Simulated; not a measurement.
**MoS3: one candidate structure**

Aim: relax MoS3 from this start, BiF3 (D0_3) type (Fm-3m, No. 225), and see where it ends.

Method: DFT PBE, scalar-relativistic, plane waves, PAW.

## 1. The system as given

Symmetry: Fm-3m, No. 225, cubic system. The conventional cell has a = 7.086 Å, b = 7.086 Å, c = 7.086 Å, α = 90.00°, β = 90.00°, γ = 90.00°. Around Mo (site symmetry m-3m) lie 8 S at 3.07 Å. S (site symmetry m-3m) is surrounded by 8 S at 3.07 Å. Around S (site symmetry -43m) lie 4 Mo at 3.07 Å and 4 S at 3.07 Å.

Structure file:

```cif
data_structure
_symmetry_space_group_name_H-M 'Fm-3m'
_symmetry_Int_Tables_number 225
_cell_length_a 7.0860
_cell_length_b 7.0860
_cell_length_c 7.0860
_cell_angle_alpha 90.000
_cell_angle_beta 90.000
_cell_angle_gamma 90.000
_cell_volume 355.80
loop_
_atom_site_label
_atom_site_type_symbol
_atom_site_symmetry_multiplicity
_atom_site_Wyckoff_symbol
_atom_site_fract_x
_atom_site_fract_y
_atom_site_fract_z
_atom_site_occupancy
Mo1 Mo 4 a 0.00000 0.00000 0.00000 1
S1 S 4 b 0.50000 0.00000 0.00000 1
S2 S 8 c 0.25000 0.75000 0.75000 1
```

This is candidate A: BiF3 (D0_3) type (Fm-3m, No. 225).

## 2. Quick check of gap, pressure and forces (candidate A)

input.yaml reads:

```yaml
crystal:
  lattice:
    - [0.0, 3.542991099, 3.542991099]
    - [3.542991099, 0.0, 3.542991099]
    - [3.542991099, 3.542991099, 0.0]
  atoms:
    - { symbol: Mo, position: [0.0, 0.0, 0.0], spin: 1.0 }
    - { symbol: S, position: [0.5, 0.5, 0.5] }
    - { symbol: S, position: [0.25, 0.25, 0.25] }
    - { symbol: S, position: [0.75, 0.75, 0.75] }
basis:
  ecutwfc: 420
kpoints:
  mp_grid: { grid: [4, 4, 4] }
hamiltonian:
  xc: pbe
scf:
  occupations: { method: gaussian, width: 0.1 }
  lower_state_search: "off"
output:
  forces: true
  stress: true
  eigenvalues: true
  populations: true
magnetization:
  spin_polarized: true
```

Run with:

```console
$ dft run input.yaml --threads 1 --pin off --max-ram 2560MiB --backend cpu --events-out ev --progress --plain --runs-dir out
```

What it wrote, cut to the lines that bear on the results:

```text
Warning: RAYON_NUM_THREADS=1 ignored (pool sized by the plan → 1); use --threads N
[...]
Pseudopotentials: kind: paw
Pseudopotential: Mo, paw, valence charge 14, recommended cutoff 420 eV (normal), Mo.paw
Pseudopotential: S, paw, valence charge 6, recommended cutoff 420 eV (normal), S.paw
Functional definition: PBE
[...]
Crystal: 4 atoms, lattice volume = 88.949 Å³
Basis set: ecut = 420 eV, 1807 PW (Γ), exchange–correlation on 72×72×72 points (8 copies of the dense FFT grid, shifted against one another)
Bands: 21, of which v1, the nominal top of the filled ones, is band 16 counted from 1 (15 counted from 0)
Symmetry: 48 space group operations
Space group: Fm-3m (ITA 225), of the structure as read, at distance tolerance 4.5e-5 Å
Magnetic group: BNS 225.116 (UNI 1618), of the structure as read, at distance tolerance 4.5e-5 Å
k-points: 8 of 64
[...]
Starting moments: Σ|m| = 1 μB on 1 of 4 sites
[...]
SCF iter   1: F=—  HF=-7662.644849 eV  |F-HF|=—  |Δ(HF+E_count)|=         —  Δρ=9.23e-2 (↑9.23e-2 ↓5.94e-2)  dr2=5.58e1  dr2_m=3.77e-1  M=0.000 μB ∫|m|=0.280 μB  β_m=0.30  ethr=3.10e-3  ⟨swp⟩=4.8  Hψ=1380  notcnv=0
[...]
spin=Collinear: Kerker preconditioning applied to the charge; magnetization (m = ρ↑ − ρ↓) channel mixes plain (no charge-response kernel on spin).
[...]
SCF converged after 20 iterations
Magnetization: 0.6386 μB (16.3193 up, 15.6807 down)
Absolute magnetization: 4.6134 μB (∫|ρ↑−ρ↓|, with the PAW one-centre terms)
Spin contamination: 1.4121 ħ² per cell (⟨S²⟩ above its minimum at these occupations)
Per-site moments (μB) at R_I (Å): [(2.3216552695454067, 1.2656821225604107), (-0.8665746010477003, 1.2656821225604107), (-0.49398087810965685, 1.2656821225604107), (-0.49398087810965624, 1.2656821225604107)]
Free energy (F): -7657.505774 eV
[...]
E sigma→0 (E₀):  -7657.495603 eV
Entropy (-TS):   -0.020342 eV (-5.086 meV/atom)
Fermi energy:    6.852335 eV
[...]
--- Forces (eV/Å), atoms counted from 1 ---
  atom   1  Mo    -0.00000000     0.00000000    -0.00000000
  atom   2  S      0.00000000    -0.00000000     0.00000000
  atom   3  S     -0.00000000     0.00000000    -0.00000000
  atom   4  S     -0.00000000     0.00000000    -0.00000000
[...]
--- Stress (GPa, compression-positive) ---
      -17.747985      -0.000000       0.000000
       -0.000000     -17.747985      -0.000000
        0.000000      -0.000000     -17.747985
  P = ⅓ Tr σ = -17.7480 GPa (-177.480 kbar)
--- Band table (eV; the first three rows and the last of 16) ---
  k-point 0 ↑: bands = ["-55.2908", "-29.3592", "-29.3592", "-29.3592", "-6.2943", "-3.8894", "-3.0293", "3.3879", "3.3879", "3.3879", "4.7673", "4.7673", "4.7673", "5.5868", "5.5868", "6.9765", "6.9765", "6.9765", "8.0168", "8.0168", "8.0168"]
[...]
--- Löwdin populations: 4 sites ---
  site symbol       q [e]    m [muB]
     0     Mo     13.2516     2.7054
     1      S      6.0893    -0.9760
     2      S      6.2315    -0.5525
     3      S      6.2315    -0.5525
  spilling = 0.006128 (of n_electrons = 32.000000)
```

Wall time 3.5 s (1 thread of Intel Xeon Platinum 8488C (Sapphire Rapids), shared host); peak memory 0.37 GiB.

Site by site:

| atom | moment in the atom's sphere (μB) | Löwdin electrons |
| --- | --- | --- |
| Mo1 | 2.32 | 13.25 |
| S2 | -0.87 | 6.09 |
| S3 | -0.49 | 6.23 |
| S4 | -0.49 | 6.23 |

The Löwdin counts miss 0.20 of the 32 electrons, which the atomic orbitals do not span, so they are no charges.

From the probe: pressure -17.7 GPa, largest force 0.00 eV/Å, gap on this mesh none (metal). Stress or forces are large, so a loose relaxation on a coarse mesh comes first.

## 3. A loose first relaxation (candidate A)

input.yaml reads:

```yaml
crystal:
  lattice:
    - [0.0, 3.542991099, 3.542991099]
    - [3.542991099, 0.0, 3.542991099]
    - [3.542991099, 3.542991099, 0.0]
  atoms:
    - { symbol: Mo, position: [0.0, 0.0, 0.0], spin: 2.55 }
    - { symbol: S, position: [0.5, 0.5, 0.5], spin: -0.95 }
    - { symbol: S, position: [0.25, 0.25, 0.25], spin: -0.54 }
    - { symbol: S, position: [0.75, 0.75, 0.75], spin: -0.54 }
basis:
  ecutwfc: 420
kpoints:
  mp_grid: { grid: [4, 4, 4] }
hamiltonian:
  xc: pbe
scf:
  occupations: { method: gaussian, width: 0.1 }
  lower_state_search: "off"
output:
  forces: true
  stress: true
  eigenvalues: true
  populations: true
magnetization:
  spin_polarized: true
relax:
  adjacent_minimum: "off"
  f_tol: 0.04
  max_steps: 70
  cell: { stress_tol: 0.4 }
```

Run with:

```console
$ dft run input.yaml --threads 1 --pin off --max-ram 2560MiB --backend cpu --events-out ev --progress --plain --runs-dir out
```

What it wrote:

```text
Warning: RAYON_NUM_THREADS=1 ignored (pool sized by the plan → 1); use --threads N
Engine: dft, x86_64-unknown-linux-gnu
[... 4 set-up lines as earlier in the session ...]
  parameter kappa = 0.804
  parameter beta = 0.06672455060314922
  exchange = pbe_x(kappa = kappa, mu = beta*pi^2/3)
  correlation = pbe_c(beta = beta)
Crystal: 4 atoms, lattice volume = 88.949 Å³
Basis set: ecut = 420 eV, 1807 PW (Γ), exchange–correlation on 72×72×72 points (8 copies of the dense FFT grid, shifted against one another)
Bands: 23, of which v1, the nominal top of the filled ones, is band 16 counted from 1 (15 counted from 0)
[... 2 set-up lines as earlier in the session ...]
Magnetic group: BNS 225.116 (UNI 1618), of the structure as read, at distance tolerance 4.5e-5 Å
k-points: 8 of 64
Non-local potential: Mo, projectors of the file, l = 0: 3, l = 1: 2, l = 2: 2, l = 3: 1
Non-local potential: S, projectors of the file, l = 0: 2, l = 1: 2, l = 2: 2
PAW form: soft (Blöchl's): semilocal exchange-correlation on the pseudo side does not see the compensation charge
PAW one-centre angular grid: Mo, 590 points (default); XC on 64 Gauss nodes
PAW one-centre angular grid: S, 110 points (default); XC on 64 Gauss nodes
Initial density: superposition of atomic densities (chi_scale 0.1, normalization cell)
Starting moments: Σ|m| = 4.58 μB on 4 of 4 sites
Initial wavefunctions: pseudopotential atomic-orbital guess
Functional: x = pbe(κ = 0.804, μ = 0.2195149727645171), c = pbe(β = 0.06672455060314922)
SCF iter   1: F=—  HF=-7661.834118 eV  |F-HF|=—  |Δ(HF+E_count)|=         —  Δρ=1.21e-1 (↑1.21e-1 ↓3.52e-2)  dr2=5.09e1  dr2_m=2.28e0  M=-0.000 μB ∫|m|=1.242 μB  β_m=0.30  ethr=3.10e-3  ⟨swp⟩=5.1  Hψ=1561  notcnv=0
preconditioner: auto → none  [insulator: Δε(μ)=0.207 eV  Ē_g=8.037 eV  σ=0.100 eV  W_gap=0.67  n_scr=14 (ndim 8)  ℏωp=19.3 eV  f_vac=0.000  D(μ)=0.59/eV (n_scr^D=0)  ε∞_Penn≈6.8]
SCF iter   2: F=—  HF=-7682.773233 eV  |F-HF|=—  |Δ(HF+E_count)|=    2.09e1  Δρ=1.91e-1 (↑1.12e-1 ↓1.91e-1)  dr2=2.11e2  dr2_m=1.37e0  M=-0.122 μB ∫|m|=0.544 μB  β_m=0.30  ethr=3.10e-3  ⟨swp⟩=4.0  Hψ=1155  notcnv=0  defer=19
preconditioner: auto → Kerker (q_TF=auto, 2.301 Å⁻¹)  [metal: Δε(μ)=0.014 eV  Ē_g=7.609 eV  σ=0.100 eV  W_gap=0.08  n_scr=14 (ndim 8)  ℏωp=19.3 eV  f_vac=0.000  D(μ)=3.34/eV (n_scr^D=26)]
spin=Collinear: Kerker preconditioning applied to the charge; magnetization (m = ρ↑ − ρ↓) channel mixes plain (no charge-response kernel on spin).
SCF iter   3: F=—  HF=-7657.460960 eV  |F-HF|=—  |Δ(HF+E_count)|=    2.53e1  Δρ=2.14e-2 (↑1.95e-2 ↓2.14e-2)  dr2=2.44e0  dr2_m=1.12e-1  M=0.780 μB ∫|m|=2.423 μB  β_m=0.30  ethr=3.10e-3  ⟨swp⟩=3.4  Hψ=947  notcnv=0  defer=19
SCF iter   4: F=—  HF=-7657.362161 eV  |F-HF|=—  |Δ(HF+E_count)|=   9.88e-2  Δρ=1.43e-2 (↑1.30e-2 ↓1.43e-2)  dr2=5.45e-1  dr2_m=7.65e-2  M=0.804 μB ∫|m|=2.665 μB  β_m=0.30  ethr=3.10e-3  ⟨swp⟩=1.1  Hψ=498  notcnv=0  defer=18
SCF iter   5: F=—  HF=-7657.394308 eV  |F-HF|=—  |Δ(HF+E_count)|=   3.21e-2  Δρ=1.94e-2 (↑1.94e-2 ↓1.11e-2)  dr2=1.49e0  dr2_m=7.56e-2  M=0.807 μB ∫|m|=2.962 μB  β_m=1.00  ethr=1.70e-3  ⟨swp⟩=2.6  Hψ=672  notcnv=0  defer=19
SCF iter   6: F=—  HF=-7657.687001 eV  |F-HF|=—  |Δ(HF+E_count)|=   2.93e-1  Δρ=2.33e-2 (↑2.33e-2 ↓1.93e-2)  dr2=4.31e0  dr2_m=1.79e-2  M=0.547 μB ∫|m|=2.976 μB  β_m=0.30  ethr=1.70e-3  ⟨swp⟩=2.6  Hψ=621  notcnv=0  defer=20
SCF iter   7: F=—  HF=-7657.468092 eV  |F-HF|=—  |Δ(HF+E_count)|=   2.19e-1  Δρ=1.69e-2 (↑1.69e-2 ↓3.75e-3)  dr2=6.44e-1  dr2_m=6.48e-2  M=1.031 μB ∫|m|=3.476 μB  β_m=1.00  ethr=1.70e-3  ⟨swp⟩=2.2  Hψ=623  notcnv=0  defer=20
SCF iter   8: F=—  HF=-7657.463662 eV  |F-HF|=—  |Δ(HF+E_count)|=   4.43e-3  Δρ=3.99e-3 (↑2.47e-3 ↓3.99e-3)  dr2=7.40e-3  dr2_m=7.98e-3  M=0.943 μB ∫|m|=3.747 μB  β_m=1.00  ethr=1.70e-3  ⟨swp⟩=1.9  Hψ=422  notcnv=0  defer=20
SCF iter   9: F=—  HF=-7657.483577 eV  |F-HF|=—  |Δ(HF+E_count)|=   1.99e-2  Δρ=3.71e-3 (↑1.42e-3 ↓3.71e-3)  dr2=1.58e-2  dr2_m=4.90e-3  M=0.843 μB ∫|m|=4.002 μB  β_m=0.30  ethr=2.31e-5  ⟨swp⟩=2.0  Hψ=478  notcnv=0  defer=20
Mixer restart at iter 9: flushing history
spin-set hold released at iteration 9 (site moments contracting): the magnetisation degrees of freedom join the quasi-Newton model from the next iteration; the mixer history was flushed
SCF iter  10: F=—  HF=-7657.488614 eV  |F-HF|=—  |Δ(HF+E_count)|=   5.04e-3  Δρ=3.10e-3 (↑3.10e-3 ↓2.18e-3)  dr2=3.34e-3  dr2_m=5.25e-3  M=0.863 μB ∫|m|=4.076 μB  β_m=0.46  ethr=2.31e-5  ⟨swp⟩=1.5  Hψ=396  notcnv=0  defer=20
SCF iter  11: F=—  HF=-7657.494063 eV  |F-HF|=—  |Δ(HF+E_count)|=   5.45e-3  Δρ=2.47e-3 (↑1.76e-3 ↓2.47e-3)  dr2=1.52e-3  dr2_m=3.53e-3  M=0.821 μB ∫|m|=4.146 μB  β_m=0.28  ethr=1.05e-5  ⟨swp⟩=1.6  Hψ=415  notcnv=0  defer=20
SCF iter  12: F=—  HF=-7657.498897 eV  |F-HF|=—  |Δ(HF+E_count)|=   4.83e-3  Δρ=1.82e-3 (↑1.59e-3 ↓1.82e-3)  dr2=3.13e-4  dr2_m=2.31e-3  M=0.786 μB ∫|m|=4.258 μB  β_m=0.38  ethr=4.74e-6  ⟨swp⟩=2.3  Hψ=503  notcnv=0  defer=20
SCF iter  13: F=—  HF=-7657.503608 eV  |F-HF|=—  |Δ(HF+E_count)|=   4.71e-3  Δρ=1.04e-3 (↑8.99e-4 ↓1.04e-3)  dr2=1.16e-4  dr2_m=7.58e-4  M=0.723 μB ∫|m|=4.416 μB  β_m=0.66  ethr=9.79e-7  ⟨swp⟩=2.1  Hψ=601  notcnv=0  defer=20
SCF iter  14: F=—  HF=-7657.505757 eV  |F-HF|=—  |Δ(HF+E_count)|=   2.15e-3  Δρ=2.13e-4 (↑2.13e-4 ↓9.43e-5)  dr2=1.33e-5  dr2_m=1.31e-5  M=0.642 μB ∫|m|=4.615 μB  β_m=0.83  ethr=3.62e-7  ⟨swp⟩=2.9  Hψ=687  notcnv=0  defer=20
SCF iter  15: F=—  HF=-7657.505771 eV  |F-HF|=—  |Δ(HF+E_count)|=   1.47e-5  Δρ=6.90e-5 (↑6.90e-5 ↓3.81e-5)  dr2=2.09e-6  dr2_m=1.69e-6  M=0.642 μB ∫|m|=4.611 μB  β_m=0.92  ethr=4.16e-8  ⟨swp⟩=2.4  Hψ=625  notcnv=0  defer=20
iter 16 did not close the SCF: its close was put off for a magnetic moment that had not settled (scf_convergence_deferred on its scf_iter line)
SCF iter  16: F=-7657.505774 eV  HF=-7657.505774 eV  |F-HF|=1.10e-8  |Δ(HF+E_count)|=   2.71e-6  Δρ=5.31e-6 (↑5.31e-6 ↓4.92e-6)  dr2=6.86e-8  dr2_m=7.13e-9  M=0.639 μB ∫|m|=4.616 μB  β_m=0.96  ethr=3.13e-10  ⟨swp⟩=8.8  Hψ=1992  notcnv=0
iter 17 did not close the SCF: its close was put off until two iterations running show no level that it waits for move by more than its bar (scf_convergence_deferred on its scf_iter line)
SCF iter  17: F=-7657.505774 eV  HF=-7657.505774 eV  |F-HF|=3.51e-9  |Δ(HF+E_count)|=   3.94e-8  Δρ=1.28e-6 (↑1.28e-6 ↓1.01e-6)  dr2=6.58e-9  dr2_m=4.94e-10  M=0.639 μB ∫|m|=4.615 μB  β_m=0.98  ethr=2.14e-10  ⟨swp⟩=1.6  Hψ=1070  notcnv=0
SCF iter  18: F=-7657.505774 eV  HF=-7657.505774 eV  |F-HF|=8.37e-11  |Δ(HF+E_count)|=   1.49e-9  Δρ=4.62e-7 (↑4.62e-7 ↓2.26e-7)  dr2=2.43e-10  dr2_m=8.23e-11  M=0.639 μB ∫|m|=4.615 μB  ethr=2.05e-11  ⟨swp⟩=1.4  Hψ=873  notcnv=0
SCF 1 converged in 18 iterations: F = -7657.505774 eV  dr2 = 2.43e-10
relax step   1: F+E_penalty+E_count = -7657.50577419 eV  Δ(F+E_penalty+E_count) = +0.000e0 eV  max|allowed force component| = 1.041e-17 eV/Å  Δτ_max = 0.0000 Å  P = -17.748 GPa  Ω = 88.949 Å³  (18 SCF iters, dr2 threshold 1.00e-7 eV, accepted)
[... 22 lines left out ...]
relax step   2: F+E_penalty+E_count = -7658.88077385 eV  Δ(F+E_penalty+E_count) = -1.375e0 eV  max|allowed force component| = 3.932e-17 eV/Å  Δτ_max = 0.0000 Å  P = -17.192 GPa  Ω = 76.564 Å³  energy of the carried Pulay correction = +7.828e-4 eV  (11 SCF iters, dr2 threshold 4.00e-7 eV, accepted)
[... 18 lines left out ...]
relax step   3: F+E_penalty+E_count = -7659.94654275 eV  Δ(F+E_penalty+E_count) = -1.066e0 eV  max|allowed force component| = 3.412e-17 eV/Å  Δτ_max = 0.0000 Å  P = -11.262 GPa  Ω = 65.386 Å³  energy of the carried Pulay correction = +1.598e-3 eV  (10 SCF iters, dr2 threshold 4.00e-7 eV, accepted)
[... 20 lines left out ...]
relax step   4: F+E_penalty+E_count = -7660.17111620 eV  Δ(F+E_penalty+E_count) = -2.246e-1 eV  max|allowed force component| = 3.007e-17 eV/Å  Δτ_max = 0.0000 Å  P = +6.943 GPa  Ω = 55.352 Å³  energy of the carried Pulay correction = +2.437e-3 eV  (11 SCF iters, dr2 threshold 4.00e-7 eV, accepted)
[... 26 lines left out ...]
relax step   5: F+E_penalty+E_count = -7660.22401938 eV  Δ(F+E_penalty+E_count) = -5.290e-2 eV  max|allowed force component| = 2.255e-17 eV/Å  Δτ_max = 0.0000 Å  P = -0.546 GPa  Ω = 58.179 Å³  energy of the carried Pulay correction = +2.189e-3 eV  (14 SCF iters, dr2 threshold 4.00e-7 eV, accepted)
[... 19 lines left out ...]
relax step   6: F+E_penalty+E_count = -7660.22444622 eV  Δ(F+E_penalty+E_count) = -4.268e-4 eV  max|allowed force component| = 1.388e-17 eV/Å  Δτ_max = 0.0000 Å  P = +0.004 GPa  Ω = 57.940 Å³  energy of the carried Pulay correction = +2.209e-3 eV  (10 SCF iters, dr2 threshold 4.00e-7 eV, accepted)
[... 12 lines left out ...]
relax step   7: F+E_penalty+E_count = -7660.22281594 eV  Δ(F+E_penalty+E_count) = +1.630e-3 eV  max|allowed force component| = 1.850e-17 eV/Å  Δτ_max = 0.0000 Å  P = -0.001 GPa  Ω = 57.940 Å³  stress off target by 1.35e-3 GPa  SCF on the basis re-selected at this cell (its energy is not comparable with the rows above)  (6 SCF iters)
basis re-selected at this cell: Δ(F+E_penalty+E_count) = +1.630e-3 eV, ΔP = -0.005 GPa vs the last step (what re-selecting the basis moved, of the pressure what is left beyond the Pulay correction that the steps carried, after the strain that the cell walked since its last selection, with what the two solves' SCF thresholds leave and, on support functions, any second-order correction that the steps lacked; it is no measure of the basis error at this ecutwfc). The dense FFT grid was sized anew with the basis: this SCF ran on 30×30×30 points, the steps before it on 36×36×36, so part of this shift can come from that change (see relax.cell in the input reference). This SCF's stress stands 1.35e-3 GPa from its target on what of the cell is left free (relax.cell.stress_tol is 4.00e-1 GPa) and its largest allowed force component is 1.85e-17 eV/Å (relax.f_tol is 4.00e-2 eV/Å): within both
SCF converged after 6 iterations
Magnetization: 0.0000 μB (16.0000 up, 16.0000 down)
Absolute magnetization: 0.0000 μB (∫|ρ↑−ρ↓|, with the PAW one-centre terms)
Spin contamination: 0.0000 ħ² per cell (⟨S²⟩ above its minimum at these occupations)
Per-site moments (μB) at R_I (Å): [(-7.342107761625125e-7, 1.097160323466635), (5.264417337704292e-6, 1.097160323466635), (1.8207682683740331e-6, 1.097160323466635), (1.8207682682791677e-6, 1.097160323466635)]
Free energy (F): -7660.222816 eV
Harris-Foulkes:  -7660.222816 eV  (|F-HF|=4.23e-10)
Internal energy: -7660.197699 eV  (E = F + TS)
E sigma→0 (E₀):  -7660.210257 eV
Entropy (-TS):   -0.025117 eV (-6.279 meV/atom)
Fermi energy:    13.843813 eV
--- Per-component energies (eV) ---
  E_band       = -36.538300
  E_kinetic    = 759.840789
  E_local      = -1188.500153  (includes V_loc(G=0)·N_el)
  E_nonlocal   = 230.245176
  E_hartree    = 405.668122
  E_xc         = -474.477352
  E_vxc        = -491.288038  (∫ρ·V_xc dr)
  E_paw        = -5001.517728  (= ΣΔE_a)
  E_vpaw       = -158.172532  (= ΣTr[D̂ρ^β])
  E_aug_tail   = 0.000036  (compensation charges beyond the density's cutoff)
  E_ewald      = -2391.456588
  E_smearing   = -0.025117  (= −TS)
  E_closure    = -0.000000  (closes the sum)
  Σ components = -7660.222816   (vs F -7660.222816, Δ=0.00e0)
--- Forces (eV/Å), atoms counted from 1 ---
  atom   1  Mo    -0.00000000     0.00000000    -0.00000000
  atom   2  S      0.00000000     0.00000000    -0.00000000
  atom   3  S     -0.00000000     0.00000000    -0.00000000
  atom   4  S      0.00000000    -0.00000000     0.00000000
  max |Σ_I F_I| component: 1.85e-17 eV/Å
--- Stress (GPa, compression-positive) ---
       -0.001351       0.000000       0.000000
        0.000000      -0.001351       0.000000
        0.000000       0.000000      -0.001351
  P = ⅓ Tr σ = -0.0014 GPa (-0.014 kbar)
--- Band table (eV; the first three rows and the last of 16) ---
  k-point 0 ↑: bands = ["-47.5674", "-21.6120", "-21.6120", "-21.6120", "-3.1776", "2.3645", "3.7275", "7.7137", "7.7137", "7.7137", "9.2065", "9.2065", "9.2065", "12.2461", "12.2461", "13.5781", "13.5781", "13.5781", "16.6600", "16.6600", "16.6600", "20.7166", "21.6278"]
  k-point 1 ↑: bands = ["-47.5671", "-21.6228", "-21.6134", "-21.6134", "-2.5696", "1.3991", "2.8321", "7.4319", "7.4319", "8.3561", "9.3373", "9.3373", "11.4504", "12.2416", "12.6754", "12.6754", "13.7250", "13.7250", "16.8242", "17.0501", "17.0501", "20.8797", "21.1944"]
  k-point 2 ↑: bands = ["-47.5668", "-21.6335", "-21.6149", "-21.6149", "-1.3528", "-0.2443", "2.3897", "7.0983", "7.0983", "8.6691", "10.0787", "10.0787", "11.6068", "11.6068", "12.3120", "14.0754", "15.0052", "15.0052", "15.1857", "17.7481", "17.7481", "19.8284", "19.8284"]
  k-point 7 ↓: bands = ["-47.5665", "-21.6262", "-21.6262", "-21.6194", "-0.2902", "0.2292", "0.2292", "5.7459", "8.4724", "8.4724", "10.1610", "11.2684", "12.0022", "13.1698", "13.1698", "13.1985", "13.7358", "15.1638", "16.0618", "16.0618", "16.4645", "19.9640", "21.3109"]
--- Relaxed structure (6 steps of the walk, 6 accepted, 1 SCFs on fresh bases) ---
  F+E_penalty+E_count = -7660.22281594 eV   max|allowed force component| = 1.850e-17 eV/Å   (the final SCF, on the basis selected at the relaxed cell)
  cell:  # Å, volume = 57.9397 Å³
    - [-1.993564102831524e-33, 3.0712524028976413, 3.071252402897642]
    - [3.0712524028976413, -1.8343341368812883e-33, 3.071252402897642]
    - [3.0712524028976413, 3.0712524028976413, -7.451981598109802e-34]
  atoms:
    - { symbol: Mo, position: [-8.339682796926542e-34, 7.558274033060874e-34, 5.625167665998835e-34] }
    - { symbol: S, position: [0.5, 0.5, 0.5] }
    - { symbol: S, position: [0.25, 0.25, 0.25] }
    - { symbol: S, position: [0.75, 0.75, 0.75] }
--- Löwdin populations: 4 sites ---
  site symbol       q [e]    m [muB]
     0     Mo     13.6042    -0.0000
     1      S      5.8661     0.0000
     2      S      6.0614     0.0000
     3      S      6.0614     0.0000
  spilling = 0.012721 (of n_electrons = 32.000000)
```

Run time: 22 s. Hardware: 1 thread of Intel Xeon Platinum 8488C (Sapphire Rapids), shared host; peak memory 0.4 GiB.

Relaxation path:

| step | energy from step 1 (eV/cell) | largest force component (eV/Å) | pressure (GPa) | volume (Å³) |
| --- | --- | --- | --- | --- |
| 1 | 0.0000 | 0.0000 | -17.75 | 88.95 |
| 2 | -1.3750 | 0.0000 | -17.19 | 76.56 |
| 3 | -2.4408 | 0.0000 | -11.26 | 65.39 |
| 4 | -2.6653 | 0.0000 | 6.94 | 55.35 |
| 5 | -2.7182 | 0.0000 | -0.55 | 58.18 |
| 6 | -2.7187 | 0.0000 | 0.00 | 57.94 |
| 7 | -2.7170 | 0.0000 | 0.00 | 57.94 |

Step 1 is the start. Step 7 repeats the geometry before it on a plane-wave basis chosen anew for that cell, so its energy need not be comparable with the rows above.

Lengths and angles in the start's conventional setting:

|  | before | after | change |
| --- | --- | --- | --- |
| a (Å) | 7.086 | 6.143 | -13.3 % |
| b (Å) | 7.086 | 6.143 | -13.3 % |
| c (Å) | 7.086 | 6.143 | -13.3 % |
| volume (Å³/atom) | 22.24 | 14.48 | -34.9 % |
| shortest distance (Å) | 3.068 | 2.660 | -13.3 % |
| space group (0.01 Å) | Fm-3m | Fm-3m | same |

Forces and stress were held to the start's 48 operations: a distortion of lower symmetry was not tested.

By site:

| atom | Löwdin electrons |
| --- | --- |
| Mo1 | 13.60 |
| S2 | 5.87 |
| S3 | 6.06 |
| S4 | 6.06 |

The Löwdin counts miss 0.41 of the 32 electrons, which the atomic orbitals do not span, so they are no charges.

(Part 1 of 2 ends here.)
